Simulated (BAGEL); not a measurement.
# CH2ClNSi (SMILES N#C[SiH2]Cl): HF/STO-3G (density fitting with qzvpp-jkfit)

Aim: the energy change on altering one bond length of CH2ClNSi at HF/STO-3G (density fitting with qzvpp-jkfit), from 2 runs. 

The results are computed with BAGEL 1.2.2.

4 further runs of the same task are left out: 2 that didn't finish, 2 set aside as unsound or not needed.

## (1) The molecule

CH2ClNSi has 6 atoms, charge 0, and is taken as a singlet. As SMILES, `N#C[SiH2]Cl`. The coordinates come from a PBE0-D4/def2-TZVP relaxation.

Bond lengths: N1–C2 1.152 Å, C2–Si3 1.845 Å, Si3–Cl4 2.034 Å, Si3–H5 1.475 Å, Si3–H6 1.475 Å. Angles: N1–C2–Si3 179.0°, C2–Si3–Cl4 108.3°, C2–Si3–H5 107.7°, C2–Si3–H6 107.7°, Cl4–Si3–H5 110.1°, Cl4–Si3–H6 110.1°, H5–Si3–H6 112.8°.

## (2) The energy at HF/STO-3G (density fitting with qzvpp-jkfit)

Input file hf.json:

```json
{ "bagel" : [

{
  "title" : "molecule",
  "basis" : "sto-3g",
  "df_basis" : "qzvpp-jkfit",
  "angstrom" : true,
  "geometry" : [
    { "atom" : "N", "xyz" : [    0.718400,   -2.181700,    0.871400 ] },
    { "atom" : "C", "xyz" : [    0.411500,   -1.147500,    0.468400 ] },
    { "atom" : "Si", "xyz" : [   -0.052400,    0.521300,   -0.167200 ] },
    { "atom" : "Cl", "xyz" : [   -1.890800,    0.388400,   -1.028300 ] },
    { "atom" : "H", "xyz" : [    0.951900,    0.912500,   -1.173900 ] },
    { "atom" : "H", "xyz" : [   -0.096700,    1.443000,    0.983200 ] }
  ]
},
{
  "title" : "hf"
},
{
  "title" : "print",
  "file" : "orbitals.molden",
  "orbitals" : true
}

]}
```

Started as:

```console
$ BAGEL_NUM_THREADS=1 BAGEL hf.json > hf.out
```

What it wrote:

```text
* using 1 threads per process

  ===============================================================
  ===============================================================

  *** Geometry ***

  { "atom" : "N", "xyz" : [      1.357579,     -4.122815,      1.646707 ] },
  { "atom" : "C", "xyz" : [      0.777622,     -2.168461,      0.885148 ] },
  { "atom" : "Si", "xyz" : [     -0.099022,      0.985114,     -0.315962 ] },
  { "atom" : "Cl", "xyz" : [     -3.573094,      0.733970,     -1.943205 ] },
  { "atom" : "H", "xyz" : [      1.798830,      1.724375,     -2.218349 ] },
  { "atom" : "H", "xyz" : [     -0.182737,      2.726875,      1.857979 ] },

  Number of auxiliary basis functions:      444

  Since a DF basis is specified, we compute 2- and 3-index integrals:
    o Being stored without compression. Storage requirement is 0.003 GB

  Number of basis functions:       30
  Number of electrons      :       46

    * METHOD: MOLECULE                             0.11

  *** RHF ***

  === Nuclear Repulsion ===
   175.8564385032

      * DIIS with orbital gradients will be used.

  === RHF iteration (sto-3g) ===
      0       -832.39673206          0.02499484           0.01
      1       -832.44965381          0.02232060           0.01
      2       -832.53921261          0.00151358           0.01
      3       -832.54016804          0.00036800           0.01
      4       -832.54025753          0.00006761           0.01
      5       -832.54026030          0.00001119           0.01
      6       -832.54026038          0.00000398           0.01
      7       -832.54026039          0.00000193           0.01
      8       -832.54026040          0.00000048           0.01
      9       -832.54026040          0.00000016           0.01
     10       -832.54026040          0.00000008           0.01
     11       -832.54026040          0.00000002           0.01
     12       -832.54026040          0.00000000           0.01
    * SCF iteration converged.

    * Permanent dipole moment:
           (   -0.590636,    -1.183336,     0.003314) a.u.

    * METHOD: HF                                   0.25

    * METHOD: PRINT                                0.00

  ===============================================================
```

It took 0.52 s on 1 thread of Arm Neoverse V2, shared host.

## (3) The distorted shape, same level

Input file input.json:

```json
{ "bagel" : [

{
  "title" : "molecule",
  "basis" : "sto-3g",
  "df_basis" : "qzvpp-jkfit",
  "angstrom" : true,
  "geometry" : [
    { "atom" : "N", "xyz" : [       0.725046,      -2.319972,       0.698819 ] },
    { "atom" : "C", "xyz" : [       0.418146,      -1.285772,       0.295819 ] },
    { "atom" : "Si", "xyz" : [      -0.045754,       0.383028,      -0.339781 ] },
    { "atom" : "Cl", "xyz" : [      -1.884154,       0.250128,      -1.200881 ] },
    { "atom" : "H", "xyz" : [       0.958546,       0.774228,      -1.346481 ] },
    { "atom" : "H", "xyz" : [      -0.096700,       1.443000,       0.983200 ] }
  ]
},

{
  "title" : "hf"
},

{
  "title" : "print",
  "file" : "orbitals.molden",
  "orbitals" : true
}

]}
```

Started as:

```console
$ BAGEL_NUM_THREADS=1 BAGEL input.json > input.out
```

What it wrote:

```text
* using 1 threads per process

  ===============================================================
  ===============================================================

  *** Geometry ***

  { "atom" : "N", "xyz" : [      1.370138,     -4.384112,      1.320577 ] },
  { "atom" : "C", "xyz" : [      0.790181,     -2.429757,      0.559017 ] },
  { "atom" : "Si", "xyz" : [     -0.086463,      0.723818,     -0.642093 ] },
  { "atom" : "Cl", "xyz" : [     -3.560535,      0.472673,     -2.269336 ] },
  { "atom" : "H", "xyz" : [      1.811389,      1.463079,     -2.544480 ] },
  { "atom" : "H", "xyz" : [     -0.182737,      2.726875,      1.857979 ] },

  Number of auxiliary basis functions:      444

  Since a DF basis is specified, we compute 2- and 3-index integrals:
    o Being stored without compression. Storage requirement is 0.003 GB

  Number of basis functions:       30
  Number of electrons      :       46

    * METHOD: MOLECULE                             0.11

  *** RHF ***

  === Nuclear Repulsion ===
   174.9056599392

      * DIIS with orbital gradients will be used.

  === RHF iteration (sto-3g) ===
      0       -832.36311390          0.02542333           0.02
      1       -832.41828580          0.02264581           0.01
      2       -832.51058471          0.00160293           0.01
      3       -832.51160349          0.00039429           0.02
      4       -832.51170804          0.00007103           0.02
      5       -832.51171103          0.00001227           0.02
      6       -832.51171113          0.00000443           0.02
      7       -832.51171114          0.00000215           0.01
      8       -832.51171115          0.00000054           0.02
      9       -832.51171115          0.00000021           0.02
     10       -832.51171115          0.00000009           0.02
     11       -832.51171115          0.00000003           0.02
     12       -832.51171115          0.00000001           0.02
    * SCF iteration converged.

    * Permanent dipole moment:
           (   -0.588260,    -1.173828,     0.011567) a.u.

    * METHOD: HF                                   0.29

    * METHOD: PRINT                                0.00

  ===============================================================
```

It took 0.56 s on 1 thread of Arm Neoverse V2, shared host.

## (4) What came out

Level: HF/STO-3G (density fitting with qzvpp-jkfit).

| quantity | value |
| --- | --- |
| first shape: total energy | -832.54026 Eh |
| first shape: dipole moment | 3.36 D |
| first shape: HOMO energy | -10.91 eV |
| first shape: LUMO energy | 7.56 eV |
| first shape: HOMO–LUMO gap | 18.47 eV |
| distorted shape: total energy | -832.51171 Eh |
| distorted shape: dipole moment | 3.34 D |
| distorted shape: HOMO energy | -10.65 eV |
| distorted shape: LUMO energy | 7.55 eV |
| distorted shape: HOMO–LUMO gap | 18.20 eV |
| energy change with the Si3–H6 bond stretched from 1.475 to 1.696 Å | 0.777 eV |

What this shows: With the Si3–H6 bond stretched from 1.475 to 1.696 Å the energy rises by 0.78 eV (17.9 kcal/mol). The first shape isn't relaxed at this level, so the change isn't measured from a minimum. The minimal basis adds a large error of its own.
